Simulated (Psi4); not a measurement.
# BHOF2 (difluorohydroxyborane) at HF/def2-SVPD, part 2 of 2

Psi4 1.11. The steps go on from the part before.

## (3) The doublet cation: a single-point energy at UHF/def2-SVPD

job.json reads:

```json
{
  "schema_name": "qcschema_input",
  "schema_version": 1,
  "molecule": {
    "schema_name": "qcschema_molecule",
    "schema_version": 2,
    "symbols": ["O", "B", "F", "F", "H"],
    "geometry": [0.07300012, 1.89114342, 0.32939816, 0.19985743, -0.64715561, 0.25928932, 1.38144649, -1.86493292, 2.08002155, -0.83059132, -1.9878596, -1.59366273, -0.82371272, 2.60880471, -1.0750274],
    "molecular_charge": 1,
    "molecular_multiplicity": 2,
    "fix_symmetry": "c1"
  },
  "driver": "energy",
  "model": {
    "method": "hf",
    "basis": "def2-SVPD"
  },
  "keywords": {
    "reference": "uhf",
    "puream": true,
    "e_convergence": 1e-09,
    "d_convergence": 1e-08,
    "scf_type": "pk",
    "maxiter": 100
  }
}
```

Run with:

```console
$ psi4 --qcschema job.json -n 1 --memory 1600MB
```

stdout:

```text
Psi4 1.11 release

   => Loading Basis Set <=

    Name: DEF2-SVPD
    Role: ORBITAL
    Keyword: BASIS

         ---------------------------------------------------------
                                   SCF
                              UHF Reference
                        1 Threads,   1525 MiB Core
         ---------------------------------------------------------

  ==> Geometry <==

    Molecular point group: c1
    Full point group: C1

    Geometry (in Bohr), charge = 1, multiplicity = 2:

       Center              X                  Y                   Z               Mass
    ------------   -----------------  -----------------  -----------------  -----------------
         O           -0.123990619937     2.609891620202     0.082766203289    15.994914619570
         B            0.002866690063     0.071592590202     0.012657363289    11.009305360000
         F            1.184455750063    -1.146184719798     1.833389593289    18.998403162730
         F           -1.027582059937    -1.269111399798    -1.840294686711    18.998403162730
         H           -1.020703459937     3.327552910202    -1.321659356711     1.007825032230

  Running in c1 symmetry.

  Rotational constants: A =      0.34436  B =      0.33633  C =      0.17015 [cm^-1]
  Rotational constants: A =  10323.59218  B =  10082.88986  C =   5100.91072 [MHz]
  Nuclear repulsion =  112.725598750141998

  Charge       = 1
  Multiplicity = 2
  Electrons    = 31
  Nalpha       = 16
  Nbeta        = 15

  ==> Algorithm <==

  SCF Algorithm Type is PK.
  DIIS enabled.
  MOM disabled.
  Fractional occupation disabled.
  Guess Type is SAD.
  Energy threshold   = 1.00e-09
  Density threshold  = 1.00e-08
  Integral threshold = 1.00e-12

  ==> Primary Basis <==

  Basis Set: DEF2-SVPD
    Blend: DEF2-SVPD
    Number of shells: 39
    Number of basis functions: 97
    Number of Cartesian functions: 105
    Spherical Harmonics?: true
    Max angular momentum: 2

  ==> Integral Setup <==

  Using in-core PK algorithm.
   Calculation information:
      Number of atoms:                   5
      Number of AO shells:              39
      Number of primitives:             65
      Number of atomic orbitals:       105
      Number of basis functions:        97

      Integral cutoff                 1.00e-12
      Number of threads:                 1

  Performing in-core PK
  Using 22595762 doubles for integral storage.
  We computed 300982 shell quartets total.
  Whereas there are 304590 unique shell quartets.

  ==> DiskJK: Disk-Based J/K Matrices <==

    J tasked:                  Yes
    K tasked:                  Yes
    wK tasked:                  No
    Memory [MiB]:             1144
    Schwarz Cutoff:          1E-12

  Minimum eigenvalue in the overlap matrix is 5.1046867104E-04.
  Reciprocal condition number of the overlap matrix is 6.8116786363E-05.
    Using symmetric orthogonalization.

  ==> Pre-Iterations <==

  SCF Guess: Superposition of Atomic Densities via on-the-fly atomic UHF (no occupation information).

   -------------------------
    Irrep   Nso     Nmo
   -------------------------
     A         97      97
   -------------------------
    Total      97      97
   -------------------------

  ==> Iterations <==

                        Total Energy        Delta E     RMS |[F,P]|

   @UHF iter SAD:  -298.00341607378311   -2.98003e+02   0.00000e+00
   @UHF iter   1:  -298.39656628847723   -3.93150e-01   4.80778e-03 ADIIS/DIIS
   @UHF iter   2:  -298.47984429174051   -8.32780e-02   2.65333e-03 ADIIS/DIIS
   @UHF iter   3:  -298.50394542254367   -2.41011e-02   6.29300e-04 ADIIS/DIIS
   @UHF iter   4:  -298.50686309158050   -2.91767e-03   1.66467e-04 ADIIS/DIIS
   @UHF iter   5:  -298.50729105912501   -4.27968e-04   6.84330e-05 DIIS
   @UHF iter   6:  -298.50737469849639   -8.36394e-05   2.80936e-05 DIIS
   @UHF iter   7:  -298.50738857873739   -1.38802e-05   1.07416e-05 DIIS
   @UHF iter   8:  -298.50739015759308   -1.57886e-06   5.02879e-06 DIIS
   @UHF iter   9:  -298.50739038650812   -2.28915e-07   1.98338e-06 DIIS
   @UHF iter  10:  -298.50739043587384   -4.93657e-08   5.75346e-07 DIIS
   @UHF iter  11:  -298.50739044059191   -4.71806e-09   1.81599e-07 DIIS
   @UHF iter  12:  -298.50739044104949   -4.57590e-10   6.67211e-08 DIIS
   @UHF iter  13:  -298.50739044110850   -5.90035e-11   2.85328e-08 DIIS
   @UHF iter  14:  -298.50739044112049   -1.19940e-11   1.31842e-08 DIIS
   @UHF iter  15:  -298.50739044112470   -4.20641e-12   8.76076e-09 DIIS
  Energy and wave function converged.

  ==> Post-Iterations <==

   @Spin Contamination Metric:   6.185580307E-03
   @S^2 Expected:                7.500000000E-01
   @S^2 Observed:                7.561855803E-01
   @S   Expected:                5.000000000E-01
   @S   Observed:                5.000000000E-01

    Orbital Energies [Eh]
    ---------------------

    Alpha Occupied:

       1A    -26.582303     2A    -26.571865     3A    -21.127570
       4A     -8.081539     5A     -1.923589     6A     -1.870980
       7A     -1.851097     8A     -1.259608     9A     -1.165252
      10A     -1.127573    11A     -1.062488    12A     -1.004704
      13A     -0.965965    14A     -0.947102    15A     -0.915797
      16A     -0.906576

    Alpha Virtual:

      17A     -0.156547    18A     -0.099349    19A     -0.079793
      20A     -0.043604    21A     -0.042784    22A      0.001123
      23A      0.006254    24A      0.029700    25A      0.036680
      26A      0.069832    27A      0.073761    28A      0.092151
      29A      0.115735    30A      0.134452    31A      0.138768
      32A      0.152982    33A      0.175682    34A      0.189485
      35A      0.214109    36A      0.221783    37A      0.246487
      38A      0.258347    39A      0.278197    40A      0.281687
      41A      0.297866    42A      0.355760    43A      0.371841
      44A      0.396130    45A      0.419592    46A      0.434168
      47A      0.465276    48A      0.473309    49A      0.482553
      50A      0.551203    51A      0.601471    52A      0.608783
      53A      0.648605    54A      0.667731    55A      0.717884
      56A      0.739757    57A      0.788588    58A      0.799819
      59A      0.823489    60A      0.915986    61A      0.954872
      62A      1.015639    63A      1.036728    64A      1.276569
      65A      1.317374    66A      1.369304    67A      1.401180
      68A      1.491616    69A      1.580786    70A      1.589439
      71A      1.624221    72A      1.649187    73A      1.684916
      74A      1.690941    75A      1.800665    76A      1.879082
      77A      1.907424    78A      1.946833    79A      1.985127
      80A      2.181142    81A      2.211828    82A      2.280874
      83A      2.773126    84A      2.880438    85A      2.994196
      86A      3.290926    87A      3.460088    88A      3.471647
      89A      3.486810    90A      3.496841    91A      3.542243
      92A      3.610222    93A      3.623304    94A      3.763455
      95A      3.920717    96A      4.062825    97A      4.142885

    Beta Occupied:

       1A    -26.581097     2A    -26.570440     3A    -21.085136
       4A     -8.083091     5A     -1.883282     6A     -1.847677
       7A     -1.757450     8A     -1.224833     9A     -1.090840
      10A     -1.058738    11A     -0.994966    12A     -0.965597
      13A     -0.942509    14A     -0.904954    15A     -0.901523

    Beta Virtual:

      16A     -0.392165    17A     -0.149886    18A     -0.077192
      19A     -0.042175    20A     -0.042026    21A     -0.036902
      22A      0.002201    23A      0.008840    24A      0.029594
      25A      0.040143    26A      0.074548    27A      0.085055
      28A      0.093124    29A      0.116019    30A      0.134959
      31A      0.141626    32A      0.155262    33A      0.177408
      34A      0.193832    35A      0.223154    36A      0.224336
      37A      0.249963    38A      0.258883    39A      0.279795
      40A      0.286663    41A      0.303216    42A      0.356609
      43A      0.387849    44A      0.413740    45A      0.422886
      46A      0.435395    47A      0.465503    48A      0.481000
      49A      0.494372    50A      0.553518    51A      0.604755
      52A      0.609046    53A      0.652041    54A      0.671186
      55A      0.719665    56A      0.740955    57A      0.788992
      58A      0.816631    59A      0.825115    60A      0.922159
      61A      0.955093    62A      1.017674    63A      1.162375
      64A      1.293527    65A      1.321295    66A      1.391465
      67A      1.410113    68A      1.497384    69A      1.587863
      70A      1.605997    71A      1.627301    72A      1.655868
      73A      1.696906    74A      1.700193    75A      1.811214
      76A      1.882407    77A      1.909488    78A      1.949014
      79A      1.991630    80A      2.191840    81A      2.223002
      82A      2.297731    83A      2.874564    84A      2.977031
      85A      3.041263    86A      3.336143    87A      3.462418
      88A      3.474330    89A      3.490371    90A      3.501533
      91A      3.546251    92A      3.613462    93A      3.626560
      94A      3.779960    95A      3.925877    96A      4.064819
      97A      4.148366

    Final Occupation by Irrep:
              A
    DOCC [    15 ]
    SOCC [     1 ]
    NA   [    16 ]
    NB   [    15 ]

  @UHF Final Energy:  -298.50739044112470

   => Energetics <=

    Nuclear Repulsion Energy =            112.7255987501419980
    One-Electron Energy =                -629.2098391325052944
    Two-Electron Energy =                 217.9768499412385836
    Total Energy =                       -298.5073904411246986

  UHF NO Occupations:
  HONO-2 :   14  A 1.9995103
  HONO-1 :   15  A 1.9980901
  HONO-0 :   16  A 1.0000000
  LUNO+0 :   17  A 0.0019099
  LUNO+1 :   18  A 0.0004897
  LUNO+2 :   19  A 0.0004145
  LUNO+3 :   20  A 0.0002499

Computation Completed

Properties will be evaluated at   0.000000,   0.000000,   0.000000 [a0]

Properties computed using the SCF density matrix

 Multipole Moments:

 ------------------------------------------------------------------------------------
     Multipole            Electronic (a.u.)      Nuclear  (a.u.)        Total (a.u.)
 ------------------------------------------------------------------------------------

 L = 1.  Multiply by 2.5417464519 to convert [e a0] to [Debye]
 Dipole X            :          0.0528573           -0.5864318           -0.5335744
 Dipole Y            :         -0.4246409            2.8269837            2.4023428
 Dipole Z            :          0.0406532           -0.6583888           -0.6177356
 Magnitude           :                                                    2.5372327

 ------------------------------------------------------------------------------------

	total time  =          2 seconds =       0.03 minutes

    Psi4 run time: 0:00:01.96
```

The result, in JSON:

```text
{
 "driver": "energy",
 "model": {
  "method": "hf",
  "basis": "def2-SVPD"
 },
 "success": true,
 "return_result": -298.5073904411247,
 "properties": {
  "calcinfo_nbasis": 97,
  "calcinfo_nmo": 97,
  "calcinfo_nalpha": 16,
  "calcinfo_nbeta": 15,
  "calcinfo_natom": 5,
  "nuclear_repulsion_energy": 112.725598750142,
  "return_energy": -298.5073904411247,
  "scf_one_electron_energy": -629.2098391325053,
  "scf_two_electron_energy": 217.97684994123858,
  "scf_dipole_moment": [-0.5335744477582408, 2.4023427993182693, -0.6177355877008575],
  "scf_total_energy": -298.5073904411247,
  "scf_iterations": 15
 }
}
```

Run time: 2.7 s. Hardware: 1 thread of Intel Xeon 6975P-C (Granite Rapids), shared host; peak memory 0.36 GiB.

## (4) Summary of results

The summary covers parts 1 to 2.

At HF/def2-SVPD:

| quantity | value |
| --- | --- |
| singlet BHOF2: total energy | -298.97611 Eh |
| singlet BHOF2: dipole moment | 2.10 D |
| singlet BHOF2: HOMO energy | -15.50 eV |
| singlet BHOF2: LUMO energy | 1.64 eV |
| singlet BHOF2: HOMO–LUMO gap | 17.14 eV |
| singlet BHOF2: largest force on an atom | 1.114 eV/Å |
| doublet cation: total energy | -298.50739 Eh |
| doublet cation: HOMO energy (highest over α and β) | -24.53 eV |
| doublet cation: LUMO energy (lowest over α and β) | -10.67 eV |
| doublet cation: ⟨S²⟩ | 0.756 |
| vertical ionisation energy (to the doublet cation) | 12.754 eV |

In words: Removing an electron at fixed nuclei costs 12.75 eV (1231 kJ/mol). The largest force (singlet BHOF2) is 1.11 eV/Å: the shape isn't a stationary point for this species at this level. −ε(HOMO) before ionisation, 15.50 eV, is 2.75 eV above this ionisation energy.
